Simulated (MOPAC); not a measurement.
# C3H9NOSn (SMILES CC(C)[O][Sn][NH2]): a chain of runs

Aim: a geometry optimisation (singlet C3H9NOSn, AM1), then vibrational wavenumbers (singlet C3H9NOSn, AM1), then energy and one-electron properties (singlet C3H9NOSn, AM1), then the energy (triplet C3H9NOSn, AM1), then a structure relaxation (triplet C3H9NOSn, AM1) of C3H9NOSn. 

Program for the calculation: MOPAC 23.2.5.

2 further runs of the same task are left out: 2 set aside as unsound or not needed.

## 1. The system as given

The species is C3H9NOSn (15 atoms), meant as a singlet with charge 0. As SMILES, `CC(C)[O][Sn][NH2]`. All atoms were displaced at random from a relaxed shape. The run starts from this shape.

Bond lengths: C1–C2 1.574 Å, C2–C3 1.500 Å, C2–O4 1.290 Å, O4–Sn5 1.939 Å, Sn5–N6 2.079 Å, C1–H7 1.065 Å, C1–H8 1.082 Å, C1–H9 1.189 Å, C2–H10 1.198 Å, C3–H11 1.159 Å, C3–H12 1.172 Å, C3–H13 1.165 Å, N6–H14 1.018 Å, N6–H15 1.167 Å. Some angles: C1–C2–C3 103.7°, C1–C2–O4 111.1°, C3–C2–O4 112.9°, C2–O4–Sn5 107.7°, O4–Sn5–N6 109.3°, C1–C2–H10 101.2°, C3–C2–H10 107.1°, O4–C2–H10 119.2°, C2–C1–H7 113.3°, C2–C1–H8 108.1°.

## 2. A structure relaxation at AM1 (run 1)

calc.mop reads:

```
gnorm=0.5 gradients bfgs cycles=300 am1 aux(precision=9) threads=1
C3H9NOSn, AM1

C     -0.823754    -1.972126    -0.215624
C     -0.051019    -0.672359     0.219954
C      0.590360    -0.197956    -1.049783
O     -0.855849     0.197118     0.731017
Sn     0.152870     1.260970     2.000647
N      0.298457     3.212195     1.297463
H     -1.653682    -1.775640    -0.853806
H     -1.201324    -2.452891     0.677263
H     -0.153249    -2.830438    -0.693404
H      0.817562    -1.136030     0.901626
H      1.256871     0.706250    -0.764528
H      1.304727    -0.933592    -1.618252
H     -0.183433     0.236274    -1.804164
H     -0.645572     3.493991     1.041827
H      0.926754     2.937599     0.352545
```

On the command line:

```console
$ mopac calc.mop
```

calc.out:

```text
MOPAC v23.2.5
AM1 CALCULATION RESULTS
[...]
 *  GNORM      - EXIT WHEN GRADIENT NORM DROPS BELOW 0.500
[...]
           Empirical Formula: C3 H9 N O Sn  =    15 atoms
      MOLECULAR POINT GROUP   :   C1
[...]
 CYCLE:     1 TIME:   0.000 TIME LEFT:  2.00D  GRAD.:   148.272 HEAT: -24.39865
[...]
 CYCLE:    63 TIME:   0.000 TIME LEFT:  2.00D  GRAD.:     0.626 HEAT: -54.40268
[...]
     SCF FIELD WAS ACHIEVED
[...]
          FINAL HEAT OF FORMATION =        -54.40310 KCAL/MOL =    -227.62257 KJ/MOL
          COSMO AREA              =        160.64 SQUARE ANGSTROMS
          COSMO VOLUME            =        160.58 CUBIC ANGSTROMS
          GRADIENT NORM           =          0.31608          =       0.08161 PER ATOM
          IONIZATION POTENTIAL    =          8.706507 EV
          HOMO LUMO ENERGIES (EV) =         -8.707  0.706
          NO. OF FILLED LEVELS    =         18
          MOLECULAR WEIGHT        =        193.8002         POINT GROUP:  C1
[...]
              NET ATOMIC CHARGES AND DIPOLE CONTRIBUTIONS
  ATOM NO.   TYPE          CHARGE      No. of ELECS.   s-Pop       p-Pop
    1          C          -0.236863        4.2369     1.23539     3.00147
    2          C           0.166450        3.8335     1.19489     2.63866
    3          C          -0.248341        4.2483     1.23756     3.01079
    4          O          -0.762913        6.7629     1.81153     4.95138
    5         Sn           1.151912        2.8481     1.88983     0.95825
    6          N          -0.786085        5.7861     1.56788     4.21821
    7          H           0.067680        0.9323     0.93232
    8          H           0.071117        0.9289     0.92888
    9          H           0.062551        0.9374     0.93745
   10          H           0.034008        0.9660     0.96599
   11          H           0.066380        0.9336     0.93362
   12          H           0.065629        0.9344     0.93437
[...]
 DIPOLE           X         Y         Z       TOTAL
 POINT-CHG.    -4.367     1.784     4.693     6.654
 HYBRID         3.427     0.043    -3.411     4.836
 SUM           -0.939     1.827     1.282     2.421
[...]
 * JOB ENDED NORMALLY *
[...]
```

Wall time 0.24 s (1 thread of Arm Neoverse V1, shared host).

Steps, from the record of the run:

```csv
step,energy from the first frame kept (eV),largest force (eV/Å)
0,0.0000,4.1159
3,-0.5512,1.8285
6,-0.6179,0.3375
9,-0.7175,0.7623
12,-0.8919,0.9865
15,-1.1488,0.9137
18,-1.2319,0.5153
21,-1.2675,0.3372
24,-1.2812,0.1695
27,-1.2880,0.1350
30,-1.2900,0.0599
33,-1.2919,0.0430
36,-1.2928,0.0474
39,-1.2947,0.0979
42,-1.2963,0.0430
45,-1.2974,0.0663
48,-1.2987,0.0358
51,-1.2991,0.0305
54,-1.2997,0.0329
57,-1.3001,0.0372
60,-1.3009,0.0410
62,-1.3011,0.0143
```

After the run. Bond lengths: C1–C2 1.528 Å, C2–C3 1.527 Å, C2–O4 1.371 Å, O4–Sn5 2.007 Å, Sn5–N6 1.995 Å, C1–H7 1.115 Å, C1–H8 1.115 Å, C1–H9 1.115 Å, C2–H10 1.135 Å, C3–H11 1.116 Å, C3–H12 1.115 Å, C3–H13 1.116 Å, N6–H14 0.986 Å, N6–H15 0.989 Å. Some angles: C1–C2–C3 109.8°, C1–C2–O4 110.4°, C3–C2–O4 111.7°, C2–O4–Sn5 167.9°, O4–Sn5–N6 90.1°, C1–C2–H10 108.2°, C3–C2–H10 108.1°, O4–C2–H10 108.5°, C2–C1–H7 110.4°, C2–C1–H8 110.0°.

## 3. The harmonic vibrations at AM1 (run 2)

mol.mop reads:

```
THERMO(100,1000,300) FORCE SINGLET ISOTOPE AM1 AUX(PRECISION=9) THREADS=1

CC(C)[O][Sn][NH2]
C     -0.856019 1    -1.933906 1    -0.219755 1
C      0.046155 1    -0.763991 1     0.169050 1
C      0.602220 1    -0.100346 1    -1.089347 1
O     -0.638730 1     0.128460 1     0.952552 1
Sn    -1.356153 1     1.710452 1     1.957188 1
N     -0.083165 1     2.905358 1     0.992219 1
H     -1.732027 1    -1.570785 1    -0.806714 1
H     -1.232865 1    -2.445072 1     0.697005 1
H     -0.285196 1    -2.666236 1    -0.837004 1
H      0.919706 1    -1.173219 1     0.767843 1
H      1.296198 1     0.728607 1    -0.813545 1
H      1.160449 1    -0.848046 1    -1.700224 1
H     -0.225818 1     0.321359 1    -1.706491 1
H      0.043002 1     3.879773 1     1.077777 1
H      0.551493 1     2.570064 1     0.311528 1
```

On the command line:

```console
$ mopac mol.mop
```

mol.out:

```text
MOPAC v23.2.5
AM1 CALCULATION RESULTS
[...]
           Empirical Formula: C3 H9 N O Sn  =    15 atoms
      MOLECULAR POINT GROUP   :   C1
[...]
 DIPOLE           X         Y         Z       TOTAL
 POINT-CHG.    -0.018    -4.967     4.428     6.654
 HYBRID         1.189     3.904    -2.593     4.836
 SUM            1.171    -1.062     1.834     2.421
          GRADIENT NORM =   0.30824
[...]
         ENERGY IS NOT MEANINGFULL. ZERO POINT ENERGY PRINTED
[...]
 FREQUENCY           -24.37         C  1 -- C  2         +13.9% (-99.9%)      0.0%
[...]
 FREQUENCY            64.04         C  2 -- C  3         +13.7% (785.4%)      0.0%
[...]
 FREQUENCY          3159.92         C  3 -- H 12         +33.4% ( 55.7%)     96.7%
[...]
 FREQUENCY          3162.13         C  1 -- H  8         +34.3% ( 56.4%)     96.8%
[...]
 FREQUENCY          3499.76         N  6 -- H 15         +65.8% ( 83.0%)     98.4%
[...]
 FREQUENCY          3573.38         N  6 -- H 14         +67.3% ( 80.7%)     99.3%
[...]
   TEMP. (K)   PARTITION FUNCTION   H.O.F.    ENTHALPY  HEAT CAPACITY ENTROPY
                                   KCAL/MOL   CAL/MOLE    CAL/K/MOL  CAL/K/MOL
 298.00  VIB.     0.1864D+04                  4086.8216    24.3530    28.6789
         ROT.     0.4703D+06                   888.2803     2.9808    28.9358
         INT.     0.8767D+09                  4975.1019    27.3338    57.6147
         TRA.     0.2608D+28                  1480.4672     4.9680    41.6881
         TOT.                      -54.403    6455.5691    32.3018    99.3028
 100.00  VIB.     0.1173D+02                   572.6397    10.7461    10.6184
         ROT.     0.9142D+05                   298.0806     2.9808    25.6810
[...]
           FORCE CONSTANT IN CARTESIAN COORDINATES (Millidynes/A)
    ATOM   CHEMICAL       X               Y               Z
   NUMBER   SYMBOL  FORCE CONSTANT  FORCE CONSTANT  FORCE CONSTANT
      1       C        8.378977        8.271367        8.263254
      2       C        8.736643        9.010360        9.727349
      3       C        8.265755        8.350548        8.239291
      4       O        2.991164        3.852802        8.002141
      5      Sn        2.211642        2.133218        2.203395
      6       N        7.134693        5.599156        5.471494
      7       H        1.330366        1.537471        3.896913
      8       H        1.313370        4.798182        0.664579
      9       H        1.321152        1.837313        3.617745
     10       H        1.221840        1.646685        3.889881
[...]
 * JOB ENDED NORMALLY *
[...]
```

It took 0.32 s on 1 thread of Arm Neoverse V1, shared host.

## 4. The charge distribution at AM1 (run 3)

mol.mop reads:

```
am1 prtint density 1scf vectors aux(precision=6) t=10m threads=1
job C3H9NOSn

C     -0.856019 +1    -1.933906 +1    -0.219755 +1
C      0.046155 +1    -0.763991 +1     0.169050 +1
C      0.602220 +1    -0.100346 +1    -1.089347 +1
O     -0.638730 +1     0.128460 +1     0.952552 +1
Sn    -1.356153 +1     1.710452 +1     1.957188 +1
N     -0.083165 +1     2.905358 +1     0.992219 +1
H     -1.732027 +1    -1.570785 +1    -0.806714 +1
H     -1.232865 +1    -2.445072 +1     0.697005 +1
H     -0.285196 +1    -2.666236 +1    -0.837004 +1
H      0.919706 +1    -1.173219 +1     0.767843 +1
H      1.296198 +1     0.728607 +1    -0.813545 +1
H      1.160449 +1    -0.848046 +1    -1.700224 +1
H     -0.225818 +1     0.321359 +1    -1.706491 +1
H      0.043002 +1     3.879773 +1     1.077777 +1
H      0.551493 +1     2.570064 +1     0.311528 +1
```

On the command line:

```console
$ mopac mol.mop
```

mol.out:

```text
MOPAC v23.2.5
AM1 CALCULATION RESULTS
[...]
           Empirical Formula: C3 H9 N O Sn  =    15 atoms
      MOLECULAR POINT GROUP   :   C1
[...]
     SCF FIELD WAS ACHIEVED
[...]
          FINAL HEAT OF FORMATION =        -54.40305 KCAL/MOL =    -227.62235 KJ/MOL
          COSMO AREA              =        160.64 SQUARE ANGSTROMS
          COSMO VOLUME            =        160.58 CUBIC ANGSTROMS
          IONIZATION POTENTIAL    =          8.706284 EV
          HOMO LUMO ENERGIES (EV) =         -8.706  0.706
          NO. OF FILLED LEVELS    =         18
          MOLECULAR WEIGHT        =        193.8002         POINT GROUP:  C1
[...]
              NET ATOMIC CHARGES AND DIPOLE CONTRIBUTIONS
  ATOM NO.   TYPE          CHARGE      No. of ELECS.   s-Pop       p-Pop
    1          C          -0.236871        4.2369     1.23539     3.00148
    2          C           0.166468        3.8335     1.19490     2.63863
    3          C          -0.248340        4.2483     1.23755     3.01079
    4          O          -0.763127        6.7631     1.81156     4.95157
    5         Sn           1.152021        2.8480     1.88991     0.95807
    6          N          -0.786006        5.7860     1.56786     4.21815
    7          H           0.067678        0.9323     0.93232
    8          H           0.071112        0.9289     0.92889
    9          H           0.062563        0.9374     0.93744
   10          H           0.034021        0.9660     0.96598
   11          H           0.066388        0.9336     0.93361
   12          H           0.065639        0.9344     0.93436
[...]
 DIPOLE           X         Y         Z       TOTAL
 POINT-CHG.    -4.367     1.786     4.693     6.654
 HYBRID         3.427     0.046    -3.410     4.834
 SUM           -0.940     1.832     1.283     2.426
[...]
 * JOB ENDED NORMALLY *
[...]
```

Run time: 0.04 s. Hardware: 1 thread of Arm Neoverse V1, shared host.

Atomic charges (e):

```csv
atom,program's own
C1,-0.237
C2,+0.166
C3,-0.248
O4,-0.763
Sn5,+1.152
N6,-0.786
H7,+0.068
H8,+0.071
H9,+0.063
H10,+0.034
H11,+0.066
H12,+0.066
H13,+0.069
H14,+0.138
H15,+0.142
```

## 5. The triplet: a single-point energy at AM1 (run 4)

c3h9nosn.mop reads:

```
am1 uhf triplet 1scf disp aux(precision=6) t=10m threads=1
C3H9NOSn, AM1

C -0.856019 1 -1.933906 1 -0.219755 1
C 0.046155 1 -0.763991 1 0.169050 1
C 0.602220 1 -0.100346 1 -1.089347 1
O -0.638730 1 0.128460 1 0.952552 1
Sn -1.356153 1 1.710452 1 1.957188 1
N -0.083165 1 2.905358 1 0.992219 1
H -1.732027 1 -1.570785 1 -0.806714 1
H -1.232865 1 -2.445072 1 0.697005 1
H -0.285196 1 -2.666236 1 -0.837004 1
H 0.919706 1 -1.173219 1 0.767843 1
H 1.296198 1 0.728607 1 -0.813545 1
H 1.160449 1 -0.848046 1 -1.700224 1
H -0.225818 1 0.321359 1 -1.706491 1
H 0.043002 1 3.879773 1 1.077777 1
H 0.551493 1 2.570064 1 0.311528 1
```

On the command line:

```console
$ mopac c3h9nosn.mop
```

c3h9nosn.out:

```text
MOPAC v23.2.5
AM1 CALCULATION RESULTS
[...]
           Empirical Formula: C3 H9 N O Sn  =    15 atoms
      MOLECULAR POINT GROUP   :   C1
[...]
     SCF FIELD WAS ACHIEVED
[...]
                              SUM =         21.59692 KCAL/MOL = FINAL HEAT OF FORMATION
          TOTAL ENERGY            =      -1098.83763 EV
          ELECTRONIC ENERGY       =      -4091.62378 EV
          CORE-CORE REPULSION     =       2992.78614 EV
          COSMO AREA              =        160.64 SQUARE ANGSTROMS
          COSMO VOLUME            =        160.58 CUBIC ANGSTROMS
          IONIZATION POTENTIAL    =          5.536752 EV
          ALPHA SOMO LUMO (EV)    =         -5.537 -1.193
          BETA  SOMO LUMO (EV)    =         -9.904 -2.027
          NO. OF ALPHA ELECTRONS  =         19
          NO. OF BETA  ELECTRONS  =         17
          MOLECULAR WEIGHT        =        193.8002         POINT GROUP:  C1
[...]
              NET ATOMIC CHARGES AND DIPOLE CONTRIBUTIONS
  ATOM NO.   TYPE          CHARGE      No. of ELECS.   s-Pop       p-Pop
    1          C          -0.223000        4.2230     1.23269     2.99031
    2          C          -0.032748        4.0327     1.22457     2.80818
    3          C          -0.231611        4.2316     1.23398     2.99763
    4          O          -0.110287        6.1103     1.89486     4.21543
    5         Sn           0.200085        3.7999     1.94570     1.85422
    6          N          -0.542607        5.5426     1.54210     4.00051
    7          H           0.087734        0.9123     0.91227
    8          H           0.088561        0.9114     0.91144
    9          H           0.076409        0.9236     0.92359
   10          H           0.148285        0.8517     0.85171
   11          H           0.078202        0.9218     0.92180
   12          H           0.078967        0.9210     0.92103
[...]
 DIPOLE           X         Y         Z       TOTAL
 POINT-CHG.     0.022    -2.512    -0.249     2.524
 HYBRID         2.329     1.061    -2.026     3.264
 SUM            2.351    -1.450    -2.275     3.578
[...]
                    (S**2)  =    2.009974
[...]
 * JOB ENDED NORMALLY *
[...]
```

Run time: 0.04 s. Hardware: 1 thread of Arm Neoverse V1, shared host.

## 6. The triplet: a structure relaxation at AM1 (run 5)

mol.mop, as its differences from that of step 4:

```diff
@@ -1,3 +1,3 @@
-am1 prtint density 1scf vectors aux(precision=6) t=10m threads=1
-job C3H9NOSn
+AM1 UHF CYCLES=200 TRIPLET GNORM=0.5 AUX(PRECISION=9) THREADS=1
+C3H9NOSn
```

On the command line:

```console
$ mopac mol.mop
```

mol.out:

```text
MOPAC v23.2.5
AM1 CALCULATION RESULTS
[...]
 *  GNORM      - EXIT WHEN GRADIENT NORM DROPS BELOW 0.500
[...]
           Empirical Formula: C3 H9 N O Sn  =    15 atoms
      MOLECULAR POINT GROUP   :   C1
[...]
 CYCLE:     1 TIME:   0.008 TIME LEFT:  2.00D  GRAD.:    75.813 HEAT:  21.59692
[...]
 CYCLE:    52 TIME:   0.008 TIME LEFT:  2.00D  GRAD.:     0.364 HEAT:  17.21985
[...]
     SCF FIELD WAS ACHIEVED
[...]
          FINAL HEAT OF FORMATION =         17.21983 KCAL/MOL =      72.04779 KJ/MOL
          COSMO AREA              =        164.05 SQUARE ANGSTROMS
          COSMO VOLUME            =        163.11 CUBIC ANGSTROMS
          GRADIENT NORM           =          0.36399          =       0.09398 PER ATOM
          IONIZATION POTENTIAL    =          5.468851 EV
          ALPHA SOMO LUMO (EV)    =         -5.469 -1.237
          BETA  SOMO LUMO (EV)    =        -10.113 -1.719
          NO. OF ALPHA ELECTRONS  =         19
          NO. OF BETA  ELECTRONS  =         17
          MOLECULAR WEIGHT        =        193.8002         POINT GROUP:  C1
[...]
              NET ATOMIC CHARGES AND DIPOLE CONTRIBUTIONS
  ATOM NO.   TYPE          CHARGE      No. of ELECS.   s-Pop       p-Pop
    1          C          -0.222184        4.2222     1.23088     2.99131
    2          C          -0.038022        4.0380     1.22587     2.81216
    3          C          -0.227547        4.2275     1.23158     2.99597
    4          O          -0.118746        6.1187     1.90305     4.21570
    5         Sn           0.211014        3.7890     1.94636     1.84263
    6          N          -0.544580        5.5446     1.53716     4.00743
    7          H           0.085758        0.9142     0.91424
    8          H           0.090384        0.9096     0.90962
    9          H           0.076046        0.9240     0.92395
   10          H           0.141722        0.8583     0.85828
   11          H           0.080163        0.9198     0.91984
   12          H           0.078702        0.9213     0.92130
[...]
 DIPOLE           X         Y         Z       TOTAL
 POINT-CHG.    -0.031    -2.299    -0.086     2.301
 HYBRID         2.258     1.042    -2.088     3.247
 SUM            2.226    -1.258    -2.174     3.356
[...]
                    (S**2)  =    2.024285
[...]
 * JOB ENDED NORMALLY *
[...]
```

Run time: 0.26 s. Hardware: 1 thread of Arm Neoverse V1, shared host.

The path in brief:

```csv
step,energy from the first frame kept (eV),largest force (eV/Å)
0,0.0000,2.3178
3,-0.0858,2.5097
6,-0.1699,0.4482
9,-0.1765,0.3096
12,-0.1803,0.1011
15,-0.1822,0.0855
18,-0.1839,0.0634
21,-0.1849,0.0556
24,-0.1862,0.0239
27,-0.1867,0.0231
30,-0.1874,0.0525
33,-0.1883,0.0163
36,-0.1887,0.0175
39,-0.1890,0.0215
42,-0.1893,0.0128
45,-0.1895,0.0140
48,-0.1897,0.0153
51,-0.1898,0.0086
```

After the run. Bond lengths: C1–C2 1.521 Å, C2–C3 1.520 Å, C2–O4 1.376 Å, O4–Sn5 2.161 Å, Sn5–N6 2.008 Å, C1–H7 1.116 Å, C1–H8 1.116 Å, C1–H9 1.116 Å, C2–H10 1.146 Å, C3–H11 1.116 Å, C3–H12 1.116 Å, C3–H13 1.116 Å, N6–H14 0.986 Å, N6–H15 0.987 Å. Some angles: C1–C2–C3 111.4°, C1–C2–O4 112.3°, C3–C2–O4 113.1°, C2–O4–Sn5 169.2°, O4–Sn5–N6 87.5°, C1–C2–H10 108.4°, C3–C2–H10 108.5°, O4–C2–H10 102.7°, C2–C1–H7 110.0°, C2–C1–H8 110.3°.

## 7. Summary of results

| quantity | value |
| --- | --- |
| run 1, AM1: dipole moment | 2.42 D |
| run 1, AM1: HOMO energy | -8.71 eV |
| run 1, AM1: LUMO energy | 0.71 eV |
| run 1, AM1: HOMO–LUMO gap | 9.41 eV |
| run 1, AM1: heat of formation | -54.4 kcal/mol |
| run 2, AM1: lowest harmonic wavenumber | 24i cm⁻¹ (imaginary) |
| run 2, AM1: highest harmonic wavenumber | 3573 cm⁻¹ |
| run 3, AM1: dipole moment | 2.43 D |
| triplet, run 4: total energy | -40.38154 Eh |
| triplet, run 4: dipole moment | 3.58 D |
| triplet, run 4: HOMO energy (over α and β) | -5.54 eV |
| triplet, run 4: LUMO energy (over α and β) | -2.03 eV |
| triplet, run 4: heat of formation | 21.6 kcal/mol |
| triplet, run 4: ⟨S²⟩ | 2.010 |
| triplet, run 5: dipole moment | 3.36 D |
| triplet, run 5: HOMO energy (over α and β) | -5.47 eV |
| triplet, run 5: LUMO energy (over α and β) | -1.72 eV |
| triplet, run 5: heat of formation | 17.2 kcal/mol |
| triplet, run 5: ⟨S²⟩ | 2.024 |
| vertical energy of the triplet above the singlet | 3.296 eV |
| adiabatic energy of the triplet above the singlet (no zero-point term) | 3.106 eV |

**Reading.** At this shape the triplet lies 3.30 eV (76 kcal/mol) above the singlet. The adiabatic energy of the triplet above the singlet (no zero-point term) is 3.11 eV (72 kcal/mol). 1 mode is imaginary (lowest 24i cm⁻¹); so small a value may be numerical noise or a very soft motion. The optimisation (triplet, run 5) took 51 steps and changed the energy by -0.190 eV.
